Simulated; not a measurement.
# Hf3N2: one candidate structure, part 3 of 3

Where does Hf3N2 go from the start given, Mg3P2 type (Pn-3m, No. 224)?

DFT PBE, scalar-relativistic, plane waves, PAW. The steps go on from the part before.

## 4. Relaxing cell and atoms

Contents of input.yaml:

```yaml
crystal:
  lattice:
    - [5.4047500033, 0.0, 0.0]
    - [0.0, 5.4047500033, 0.0]
    - [0.0, 0.0, 5.4047500033]
  atoms:
    - { symbol: Hf, position: [0.0, 0.5, 0.5] }
    - { symbol: Hf, position: [0.0, 0.5, 0.0] }
    - { symbol: Hf, position: [0.5, 0.0, 0.5] }
    - { symbol: Hf, position: [0.0, 0.0, 0.5] }
    - { symbol: Hf, position: [0.5, 0.0, 0.0] }
    - { symbol: Hf, position: [0.5, 0.5, 0.0] }
    - { symbol: "N", position: [0.25, 0.25, 0.25] }
    - { symbol: "N", position: [0.25, 0.75, 0.75] }
    - { symbol: "N", position: [0.75, 0.75, 0.25] }
    - { symbol: "N", position: [0.75, 0.25, 0.75] }
basis:
  ecutwfc: 420
kpoints:
  mp_grid: { grid: [8, 8, 8] }
hamiltonian:
  xc: pbe
scf:
  occupations: { method: gaussian, width: 0.1 }
output:
  forces: true
  stress: true
  eigenvalues: true
relax:
  adjacent_minimum: "off"
  f_tol: 0.01
  max_steps: 80
  cell: { stress_tol: 0.05 }
```

Command:

```
$ dft run input.yaml --threads 1 --pin off --max-ram 2560MiB --backend cpu --events-out ev --progress --plain --runs-dir out
```

Log:

```text
Warning: RAYON_NUM_THREADS=1 ignored (pool sized by the plan → 1); use --threads N
Engine: dft, x86_64-unknown-linux-gnu
Pseudopotentials: kind: paw
Pseudopotential: Hf, paw, valence charge 26, recommended cutoff 420 eV (normal), Hf.paw
Pseudopotential: N, paw, valence charge 5, recommended cutoff 420 eV (normal), N.paw
Functional definition: PBE
  parameter kappa = 0.804
  parameter beta = 0.06672455060314922
  exchange = pbe_x(kappa = kappa, mu = beta*pi^2/3)
  correlation = pbe_c(beta = beta)
Crystal: 10 atoms, lattice volume = 157.880 Å³
Basis set: ecut = 420 eV, 3071 PW (Γ), exchange–correlation on 80×80×80 points (8 copies of the dense FFT grid, shifted against one another)
Bands: 106, of which v1, the nominal top of the filled ones, is band 88 counted from 1 (87 counted from 0)
Symmetry: 48 space group operations
Space group: Pn-3m (ITA 224), of the structure as read, at distance tolerance 5.4e-5 Å
k-points: 35 of 512
Non-local potential: Hf, projectors of the file, l = 0: 3, l = 1: 2, l = 2: 2, l = 3: 3
Non-local potential: N, projectors of the file, l = 0: 2, l = 1: 2, l = 2: 1
PAW form: soft (Blöchl's): semilocal exchange-correlation on the pseudo side does not see the compensation charge
PAW one-centre angular grid: Hf, 590 points (default); XC on 64 Gauss nodes
PAW one-centre angular grid: N, 110 points (default); XC on 64 Gauss nodes
Initial density: superposition of atomic densities (neutral atoms: chi_scale 0, normalization atom), corrected by the library's trained network
Initial wavefunctions: pseudopotential atomic-orbital guess
Functional: x = pbe(κ = 0.804, μ = 0.2195149727645171), c = pbe(β = 0.06672455060314922)
SCF iter   1: F=—  HF=-95867.365419 eV  |F-HF|=—  |Δ(HF+E_count)|=         —  Δρ=7.33e-3  dr2=5.08e-2  ethr=1.77e-3  ⟨swp⟩=4.8  Hψ=11028  notcnv=0  defer=62
preconditioner: auto → LDOS  [metal: Δε(μ)=0.053 eV  Ē_g=17.245 eV  σ=0.100 eV  W_gap=0.29  n_scr=56 (ndim 8)  ℏωp=37.8 eV  f_vac=0.043  D(μ)=3.46/eV (n_scr^D=18)  β→1.0]
SCF iter   2: F=—  HF=-95867.354649 eV  |F-HF|=—  |Δ(HF+E_count)|=   1.08e-2  Δρ=2.32e-3  dr2=6.09e-3  ethr=2.89e-5  ⟨swp⟩=2.1  Hψ=7390  notcnv=0  defer=96
SCF iter   3: F=—  HF=-95867.354034 eV  |F-HF|=—  |Δ(HF+E_count)|=   6.15e-4  Δρ=1.06e-3  dr2=1.94e-3  ethr=3.46e-6  ⟨swp⟩=2.0  Hψ=6433  notcnv=0  defer=96
SCF iter   4: F=—  HF=-95867.353445 eV  |F-HF|=—  |Δ(HF+E_count)|=   5.89e-4  Δρ=3.44e-4  dr2=1.41e-4  ethr=1.10e-6  ⟨swp⟩=2.0  Hψ=6031  notcnv=0  defer=96
SCF iter   5: F=—  HF=-95867.353399 eV  |F-HF|=—  |Δ(HF+E_count)|=   4.69e-5  Δρ=1.14e-4  dr2=1.57e-5  ethr=8.03e-8  ⟨swp⟩=2.1  Hψ=6561  notcnv=0  defer=96
SCF iter   6: F=—  HF=-95867.353461 eV  |F-HF|=—  |Δ(HF+E_count)|=   6.26e-5  Δρ=3.13e-5  dr2=1.36e-6  ethr=8.95e-9  ⟨swp⟩=2.1  Hψ=6472  notcnv=0  defer=96
SCF iter   7: F=-95867.353461 eV  HF=-95867.353461 eV  |F-HF|=2.53e-8  |Δ(HF+E_count)|=   7.21e-8  Δρ=6.77e-6  dr2=6.10e-8  ethr=5.68e-11  ⟨swp⟩=10.0  Hψ=22181  notcnv=0
SCF 1 converged in 7 iterations: F = -95867.353461 eV  dr2 = 6.10e-8
relax step   1: F+E_penalty+E_count = -95867.35346104 eV  Δ(F+E_penalty+E_count) = +0.000e0 eV  max|allowed force component| = 8.095e-18 eV/Å  Δτ_max = 0.0000 Å  P = -0.240 GPa  Ω = 157.880 Å³  (7 SCF iters, dr2 threshold 1.00e-7 eV, accepted)
Crystal: 10 atoms, lattice volume = 157.501 Å³
Initial density: handed on by an earlier stage of this run
Initial wavefunctions: those handed on with the density
iter 1 solved again at ethr=5.80e-8 eV; its pass at ethr=3.10e-3 eV (dr2=1.02e-4 eV) is discarded
SCF iter   1: F=—  HF=-95867.354173 eV  |F-HF|=—  |Δ(HF+E_count)|=         —  Δρ=2.06e-4  dr2=8.63e-5  ethr=5.80e-8  ⟨swp⟩=2.0  Hψ=14148  notcnv=0
preconditioner: auto → LDOS  [metal: Δε(μ)=0.013 eV  Ē_g=17.270 eV  σ=0.100 eV  W_gap=0.07  n_scr=56 (ndim 8)  ℏωp=37.9 eV  f_vac=0.051  D(μ)=3.47/eV (n_scr^D=18)  β→1.0]
SCF iter   2: F=—  HF=-95867.354214 eV  |F-HF|=—  |Δ(HF+E_count)|=   4.09e-5  Δρ=1.36e-4  dr2=2.66e-5  ethr=4.91e-8  ⟨swp⟩=2.0  Hψ=6791  notcnv=0
SCF iter   3: F=—  HF=-95867.354209 eV  |F-HF|=—  |Δ(HF+E_count)|=   5.31e-6  Δρ=4.18e-5  dr2=2.84e-6  ethr=1.51e-8  ⟨swp⟩=2.0  Hψ=6670  notcnv=0
SCF iter   4: F=—  HF=-95867.354207 eV  |F-HF|=—  |Δ(HF+E_count)|=   1.45e-6  Δρ=1.28e-5  dr2=2.71e-7  ethr=1.61e-9  ⟨swp⟩=2.0  Hψ=6790  notcnv=0
SCF iter   5: F=-95867.354207 eV  HF=-95867.354207 eV  |F-HF|=2.75e-9  |Δ(HF+E_count)|=   8.21e-8  Δρ=2.44e-6  dr2=9.60e-9  ethr=8.21e-11  ⟨swp⟩=6.4  Hψ=16668  notcnv=0
SCF 2 converged in 5 iterations: F = -95867.354207 eV  dr2 = 9.60e-9
relax step   2: F+E_penalty+E_count = -95867.35420720 eV  Δ(F+E_penalty+E_count) = -7.462e-4 eV  max|allowed force component| = 6.968e-18 eV/Å  Δτ_max = 0.0000 Å  P = +0.135 GPa  Ω = 157.501 Å³  energy of the carried Pulay correction = +6.205e-4 eV  (5 SCF iters, dr2 threshold 1.44e-7 eV, accepted)
Crystal: 10 atoms, lattice volume = 157.637 Å³
iter 1 solved again at ethr=7.39e-9 eV; its pass at ethr=3.10e-3 eV (dr2=1.30e-5 eV) is discarded
SCF iter   1: F=—  HF=-95867.353981 eV  |F-HF|=—  |Δ(HF+E_count)|=         —  Δρ=7.32e-5  dr2=1.08e-5  ethr=7.39e-9  ⟨swp⟩=2.0  Hψ=14179  notcnv=0
preconditioner: auto → LDOS  [metal: Δε(μ)=0.037 eV  Ē_g=17.268 eV  σ=0.100 eV  W_gap=0.20  n_scr=56 (ndim 8)  ℏωp=37.9 eV  f_vac=0.051  D(μ)=3.49/eV (n_scr^D=18)  β→1.0]
SCF iter   2: F=—  HF=-95867.354042 eV  |F-HF|=—  |Δ(HF+E_count)|=   6.13e-5  Δρ=4.74e-5  dr2=3.24e-6  ethr=6.14e-9  ⟨swp⟩=2.0  Hψ=6792  notcnv=0
SCF iter   3: F=—  HF=-95867.354042 eV  |F-HF|=—  |Δ(HF+E_count)|=   6.23e-7  Δρ=1.38e-5  dr2=3.22e-7  ethr=1.84e-9  ⟨swp⟩=2.0  Hψ=5948  notcnv=0
SCF iter   4: F=-95867.354041 eV  HF=-95867.354041 eV  |F-HF|=3.54e-8  |Δ(HF+E_count)|=   1.28e-7  Δρ=3.89e-6  dr2=2.48e-8  ethr=2.58e-11  ⟨swp⟩=4.7  Hψ=19070  notcnv=0
SCF 3 converged in 4 iterations: F = -95867.354041 eV  dr2 = 2.48e-8
relax step   3: F+E_penalty+E_count = -95867.35404140 eV  Δ(F+E_penalty+E_count) = +1.658e-4 eV  max|allowed force component| = 5.638e-18 eV/Å  Δτ_max = 0.0000 Å  P = -0.000 GPa  Ω = 157.637 Å³  energy of the carried Pulay correction = +3.977e-4 eV  (4 SCF iters, dr2 threshold 4.54e-8 eV, accepted)
Initial wavefunctions: pseudopotential atomic-orbital guess (no wavefunctions were taken with the density)
iter 1 solved again at ethr=7.30e-8 eV; its pass at ethr=3.10e-3 eV (dr2=1.28e-4 eV) is discarded
SCF iter   1: F=—  HF=-95867.353656 eV  |F-HF|=—  |Δ(HF+E_count)|=         —  Δρ=6.91e-6  dr2=4.38e-8  ethr=7.30e-8  ⟨swp⟩=4.1  Hψ=24238  notcnv=0
preconditioner: auto → LDOS  [metal: Δε(μ)=0.015 eV  Ē_g=17.268 eV  σ=0.100 eV  W_gap=0.08  n_scr=56 (ndim 8)  ℏωp=37.9 eV  f_vac=0.051  D(μ)=3.49/eV (n_scr^D=18)  β→1.0]
SCF iter   2: F=—  HF=-95867.353723 eV  |F-HF|=—  |Δ(HF+E_count)|=   6.67e-5  Δρ=4.64e-6  dr2=2.77e-8  ethr=2.49e-11  ⟨swp⟩=4.5  Hψ=10620  notcnv=0
SCF iter   3: F=—  HF=-95867.353723 eV  |F-HF|=—  |Δ(HF+E_count)|=   8.96e-9  Δρ=7.50e-7  dr2=4.06e-10  ethr=1.57e-11  ⟨swp⟩=2.0  Hψ=6180  notcnv=0
SCF iter   4: F=—  HF=-95867.353723 eV  |F-HF|=—  |Δ(HF+E_count)|=  8.73e-11  Δρ=3.41e-7  dr2=1.22e-10  ethr=1.00e-12  ⟨swp⟩=10.1  Hψ=22153  notcnv=0
SCF iter   5: F=-95867.353723 eV  HF=-95867.353723 eV  |F-HF|=5.82e-11  |Δ(HF+E_count)|=    0.00e0  Δρ=7.99e-8  dr2=6.77e-12  ethr=1.00e-12  ⟨swp⟩=5.3  Hψ=14442  notcnv=0
SCF 4 converged in 5 iterations: F = -95867.353723 eV  dr2 = 6.77e-12
relax step   4: F+E_penalty+E_count = -95867.35372269 eV  Δ(F+E_penalty+E_count) = +3.187e-4 eV  max|allowed force component| = 5.782e-18 eV/Å  Δτ_max = 0.0000 Å  P = -0.003 GPa  Ω = 157.637 Å³  stress off target by 3.24e-3 GPa  SCF on the basis re-selected at this cell (its energy is not comparable with the rows above)  (5 SCF iters)
basis re-selected at this cell: Δ(F+E_penalty+E_count) = +3.187e-4 eV, ΔP = -0.003 GPa vs the last step (what re-selecting the basis moved, of the pressure what is left beyond the Pulay correction that the steps carried, after the strain that the cell walked since its last selection, with what the two solves' SCF thresholds leave and, on support functions, any second-order correction that the steps lacked; it is no measure of the basis error at this ecutwfc). This SCF's stress stands 3.24e-3 GPa from its target on what of the cell is left free (relax.cell.stress_tol is 5.00e-2 GPa) and its largest allowed force component is 5.78e-18 eV/Å (relax.f_tol is 1.00e-2 eV/Å): within both
SCF converged after 5 iterations
Free energy (F): -95867.353723 eV
Harris-Foulkes:  -95867.353723 eV  (|F-HF|=5.82e-11)
Internal energy: -95867.336283 eV  (E = F + TS)
E sigma→0 (E₀):  -95867.345003 eV
Entropy (-TS):   -0.017439 eV (-1.744 meV/atom)
Fermi energy:    18.712034 eV
--- Per-component energies (eV) ---
  E_band       = 195.239422
  E_kinetic    = 3077.276167
  E_local      = -34360.438717  (includes V_loc(G=0)·N_el)
  E_nonlocal   = -7283.907781
  E_hartree    = 16104.042950
  E_xc         = -2043.662335
  E_vxc        = -1907.858225  (∫ρ·V_xc dr)
  E_paw        = -42073.620203  (= ΣΔE_a)
  E_vpaw       = 8462.081644  (= ΣTr[D̂ρ^β])
  E_aug_tail   = 0.000357  (compensation charges beyond the density's cutoff)
  E_ewald      = -29287.026721
  E_smearing   = -0.017439  (= −TS)
  E_closure    = -0.000000  (closes the sum)
  Σ components = -95867.353723   (vs F -95867.353723, Δ=0.00e0)
--- Forces (eV/Å), atoms counted from 1 ---
  atom   1  Hf    -0.00000000     0.00000000    -0.00000000
  atom   2  Hf    -0.00000000    -0.00000000    -0.00000000
  atom   3  Hf     0.00000000     0.00000000     0.00000000
  atom   4  Hf    -0.00000000     0.00000000     0.00000000
  atom   5  Hf     0.00000000     0.00000000     0.00000000
  atom   6  Hf     0.00000000    -0.00000000    -0.00000000
  atom   7  N     -0.00000000     0.00000000    -0.00000000
  atom   8  N     -0.00000000     0.00000000    -0.00000000
  atom   9  N     -0.00000000     0.00000000    -0.00000000
  atom  10  N      0.00000000     0.00000000    -0.00000000
  max |Σ_I F_I| component: 1.16e-18 eV/Å
--- Stress (GPa, compression-positive) ---
       -0.003243      -0.000000       0.000000
       -0.000000      -0.003243       0.000000
        0.000000       0.000000      -0.003243
  P = ⅓ Tr σ = -0.0032 GPa (-0.032 kbar)
--- Band table (eV; the first three rows and the last of 35) ---
  k-point 0: bands = ["-43.3917", "-43.3152", "-43.3152", "-43.1713", "-43.1713", "-43.1033", "-12.9531", "-12.9531", "-12.9531", "-12.8621", "-12.8621", "-12.8621", "-12.0954", "-12.0954", "-12.0954", "-12.0357", "-12.0357", "-12.0357", "-11.1415", "-11.1415", "-11.1415", "-11.1376", "-11.1376", "-11.1376", "3.2089", "4.1247", "4.1247", "4.1247", "6.7144", "6.7144", "6.7144", "6.7246", "6.7246", "6.7246", "6.7347", "6.7347", "6.7347", "6.7427", "6.7427", "6.7427", "6.7532", "6.7532", "6.7669", "6.7669", "6.7669", "6.7678", "6.7678", "6.7678", "6.7779", "6.7779", "6.7779", "6.8146", "6.8146", "6.8202", "6.8246", "6.8246", "6.8246", "6.8336", "6.8599", "6.8599", "6.8599", "6.8841", "6.8841", "6.8841", "6.9256", "6.9256", "6.9256", "6.9421", "6.9421", "6.9421", "12.0807", "12.0807", "13.0430", "13.0430", "13.0430", "13.0521", "14.8916", "14.8916", "14.8916", "15.6268", "15.6268", "15.6268", "16.4642", "16.4642", "16.6388", "16.6388", "16.6388", "16.6657", "17.1340", "18.0971", "20.2253", "20.2253", "22.2814", "22.2814", "22.4598", "22.4598", "22.4598", "22.5434", "22.5434", "22.5434", "22.7957", "22.7957", "22.7957", "23.1235", "24.4051", "24.4051"]
  k-point 1: bands = ["-43.3879", "-43.3172", "-43.3098", "-43.1768", "-43.1696", "-43.1069", "-12.9489", "-12.9489", "-12.8956", "-12.8629", "-12.8629", "-12.8029", "-12.0985", "-12.0955", "-12.0955", "-12.0389", "-12.0389", "-12.0332", "-11.2144", "-11.2094", "-11.1420", "-11.1420", "-11.1383", "-11.1383", "3.2510", "4.0961", "4.1275", "4.1275", "6.7151", "6.7157", "6.7157", "6.7246", "6.7246", "6.7286", "6.7358", "6.7361", "6.7361", "6.7413", "6.7430", "6.7430", "6.7445", "6.7557", "6.7657", "6.7674", "6.7674", "6.7684", "6.7684", "6.7769", "6.7793", "6.7793", "6.7816", "6.8124", "6.8145", "6.8214", "6.8222", "6.8235", "6.8235", "6.8347", "6.8584", "6.8584", "6.8600", "6.8824", "6.8824", "6.8844", "6.9190", "6.9250", "6.9250", "6.9361", "6.9402", "6.9402", "12.0706", "12.2065", "12.9220", "13.1075", "13.1086", "13.1086", "14.7730", "14.8167", "14.8167", "15.4613", "15.5810", "15.5810", "16.5616", "16.6219", "16.7539", "16.7539", "16.7586", "16.9238", "17.1972", "18.2593", "20.2021", "20.2082", "22.0467", "22.0467", "22.1259", "22.2429", "22.3892", "22.5379", "22.5379", "22.6303", "22.6920", "22.8874", "22.8874", "22.9882", "23.7284", "24.5373"]
  k-point 2: bands = ["-43.3776", "-43.3234", "-43.2944", "-43.1926", "-43.1644", "-43.1165", "-12.9376", "-12.9376", "-12.8658", "-12.8658", "-12.7317", "-12.6318", "-12.1103", "-12.0952", "-12.0952", "-12.0470", "-12.0470", "-12.0235", "-11.4183", "-11.4070", "-11.1432", "-11.1432", "-11.1400", "-11.1400", "3.3671", "4.0122", "4.1344", "4.1344", "6.7171", "6.7178", "6.7178", "6.7262", "6.7262", "6.7321", "6.7383", "6.7383", "6.7390", "6.7403", "6.7448", "6.7448", "6.7456", "6.7622", "6.7627", "6.7662", "6.7662", "6.7731", "6.7731", "6.7737", "6.7828", "6.7828", "6.7976", "6.8062", "6.8142", "6.8143", "6.8192", "6.8192", "6.8257", "6.8371", "6.8553", "6.8553", "6.8611", "6.8772", "6.8772", "6.8857", "6.9028", "6.9215", "6.9238", "6.9238", "6.9356", "6.9356", "12.0527", "12.5509", "12.6503", "13.2909", "13.2952", "13.2952", "14.4676", "14.6069", "14.6069", "15.0564", "15.5045", "15.5045", "16.7960", "16.9955", "17.0091", "17.0091", "17.0557", "17.3371", "17.6202", "18.7124", "20.1301", "20.2405", "21.6055", "21.6055", "21.9143", "22.0929", "22.0929", "22.1031", "22.2313", "22.4517", "22.4924", "22.5628", "22.9386", "23.0388", "23.0388", "24.6755"]
  k-point 34: bands = ["-43.2457", "-43.2457", "-43.2457", "-43.2456", "-43.2456", "-43.2456", "-12.2265", "-12.1452", "-12.1270", "-12.1270", "-12.1270", "-12.0794", "-12.0794", "-12.0794", "-12.0557", "-12.0557", "-12.0350", "-12.0350", "-12.0350", "-12.0294", "-12.0294", "-12.0074", "-12.0074", "-12.0074", "3.9648", "3.9648", "3.9648", "4.0694", "6.7374", "6.7374", "6.7445", "6.7514", "6.7514", "6.7514", "6.7575", "6.7575", "6.7615", "6.7615", "6.7615", "6.7674", "6.7674", "6.7674", "6.7682", "6.7682", "6.7682", "6.7753", "6.7753", "6.7753", "6.7975", "6.7975", "6.7994", "6.7994", "6.8025", "6.8224", "6.8238", "6.8246", "6.8246", "6.8246", "6.8346", "6.8346", "6.8346", "6.8478", "6.8478", "6.8478", "6.8502", "6.8502", "6.8502", "6.8846", "6.8846", "6.8846", "13.1040", "13.1040", "13.1040", "13.8573", "13.8573", "13.8573", "13.9833", "13.9833", "14.1099", "14.8710", "14.8710", "14.8710", "18.5515", "19.3126", "19.3126", "19.3126", "19.5831", "19.5831", "19.5831", "19.8540", "19.8540", "19.8540", "19.9731", "19.9731", "21.0917", "21.0917", "21.0917", "21.4569", "21.4569", "21.4569", "21.6285", "21.7974", "21.7974", "21.7974", "22.2313", "22.2313"]
--- Relaxed structure (3 steps of the walk, 3 accepted, 1 SCFs on fresh bases) ---
  F+E_penalty+E_count = -95867.35372269 eV   max|allowed force component| = 5.782e-18 eV/Å   (the final SCF, on the basis selected at the relaxed cell)
  cell:  # Å, volume = 157.6371 Å³
    - [5.401977480986472, 1.6049416203226965e-35, -1.6049416203226965e-35]
    - [1.6049416203226965e-35, 5.401977480986472, 2.2067947279437074e-35]
    - [-1.6049416203226965e-35, 2.2067947279437074e-35, 5.401977480986472]
  atoms:
    - { symbol: Hf, position: [-1.8633335360184674e-35, 0.5, 0.5] }
    - { symbol: Hf, position: [-1.4454573200971206e-35, 0.5, 1.354980304574942e-35] }
    - { symbol: Hf, position: [0.5, 3.1432063180926254e-36, 0.5] }
    - { symbol: Hf, position: [-2.0486374235783148e-35, 6.40704865688149e-36, 0.5] }
    - { symbol: Hf, position: [0.5, -1.86782838775114e-36, -1.577402967733632e-35] }
    - { symbol: Hf, position: [0.5, 0.5, -1.2977071937876656e-36] }
    - { symbol: N, position: [0.25, 0.25, 0.25] }
    - { symbol: N, position: [0.25, 0.7500000000000001, 0.7500000000000001] }
    - { symbol: N, position: [0.7500000000000001, 0.7500000000000001, 0.25] }
    - { symbol: N, position: [0.7500000000000001, 0.25, 0.7500000000000001] }
```

It took 3.8 min on 1 thread of Intel Xeon Platinum 8488C (Sapphire Rapids), shared host; peak memory 0.76 GiB.

The steps of the relaxation:

```csv
step,E - E(step 1) (eV/cell),largest force component (eV/Å),pressure (GPa),volume (Å³)
1,0.0000,0.0000,-0.24,157.88
2,-0.0007,0.0000,0.13,157.50
3,-0.0006,0.0000,0.00,157.64
4,-0.0003,0.0000,0.00,157.64
```

Step 1 is the start. Step 4 repeats the geometry before it on a plane-wave basis chosen anew for that cell, so its energy need not be comparable with the rows above.

|  | before | after | change |
| --- | --- | --- | --- |
| a (Å) | 5.405 | 5.402 | -0.1 % |
| b (Å) | 5.405 | 5.402 | -0.1 % |
| c (Å) | 5.405 | 5.402 | -0.1 % |
| volume (Å³/atom) | 15.79 | 15.76 | -0.2 % |
| shortest distance (Å) | 2.340 | 2.339 | -0.1 % |
| space group (0.01 Å) | Pn-3m | Pn-3m | same |

The run keeps the 48 symmetry operations of the start, so it could not have lowered the symmetry.

## 5. Changed: occupations.method cold, occupations.width 0.05, lower_state_search off

input.yaml, as its differences from that of step 4:

```diff
@@ -2,5 +2,5 @@
   lattice:
-    - [5.4047500033, 0.0, 0.0]
-    - [0.0, 5.4047500033, 0.0]
-    - [0.0, 0.0, 5.4047500033]
+    - [5.401977481, 0.0, 0.0]
+    - [0.0, 5.401977481, 0.0]
+    - [0.0, 0.0, 5.401977481]
   atoms:
@@ -23,11 +23,7 @@
 scf:
-  occupations: { method: gaussian, width: 0.1 }
+  occupations: { method: cold, width: 0.05 }
+  lower_state_search: "off"
 output:
   forces: true
+  eigenvalues: true
   stress: true
-  eigenvalues: true
-relax:
-  adjacent_minimum: "off"
-  f_tol: 0.01
-  max_steps: 80
-  cell: { stress_tol: 0.05 }
```

Command:

```
$ dft run input.yaml --threads 1 --pin off --max-ram 2560MiB --backend cpu --events-out ev --progress --plain --runs-dir out
```

Log, shortened:

```text
Warning: RAYON_NUM_THREADS=1 ignored (pool sized by the plan → 1); use --threads N
[...]
Pseudopotentials: kind: paw
Pseudopotential: Hf, paw, valence charge 26, recommended cutoff 420 eV (normal), Hf.paw
Pseudopotential: N, paw, valence charge 5, recommended cutoff 420 eV (normal), N.paw
Functional definition: PBE
[...]
Crystal: 10 atoms, lattice volume = 157.637 Å³
[...]
  atom   5  Hf     0.00000000    -0.00000000     0.00000000
  atom   6  Hf     0.00000000     0.00000000     0.00000000
  atom   7  N      0.00000000     0.00000000     0.00000000
  atom   8  N     -0.00000000     0.00000000     0.00000000
[...]
--- Stress (GPa, compression-positive) ---
       -0.063333      -0.000000       0.000000
       -0.000000      -0.063333       0.000000
        0.000000       0.000000      -0.063333
  P = ⅓ Tr σ = -0.0633 GPa (-0.633 kbar)
--- Band table (eV; the first three rows and the last of 35) ---
[...]
```

Run time: 42 s. Hardware: 1 thread of Intel Xeon Platinum 8488C (Sapphire Rapids), shared host; peak memory 0.73 GiB.

| run | ending | energy change | pressure (GPa) | gap (eV) | force (eV/Å) | cycles | time |
| --- | --- | --- | --- | --- | --- | --- | --- |
| step 4 | converged | 0 | 0.0 | 0.00 | 0.00 | - | 3.8 min |
| variant | converged | -0.1 meV/atom (σ→0) | -0.1 | 0.00 | 0.00 | 7 | 42 s |

Changing the smearing and search for lower states hardly moves the energy: -0.1 meV/atom.

## 6. Results

The summary covers parts 1 to 3. Changes of volume or cell count from the first structure of part 1.

Formation energies count from the elements, computed with the same settings in runs not shown here.

```
                          quantity                                                                      value
                              cell  a = 5.402 Å, b = 5.402 Å, c = 5.402 Å, α = 90.00°, β = 90.00°, γ = 90.00°
                       space group                                                            Pn-3m (No. 224)
                            volume                                                              15.76 Å³/atom
                   gap on the mesh                                                               none (metal)
formation energy from the elements                                                             -0.312 eV/atom
```

**Reading.** The space group stayed Pn-3m, and from the first guess the volume went from 14.74 to 15.76 Å³/atom. With -0.31 eV/atom it lies under the elements, which doesn't yet make it stable against other compounds of them. Spin-orbit coupling is left out for Hf.
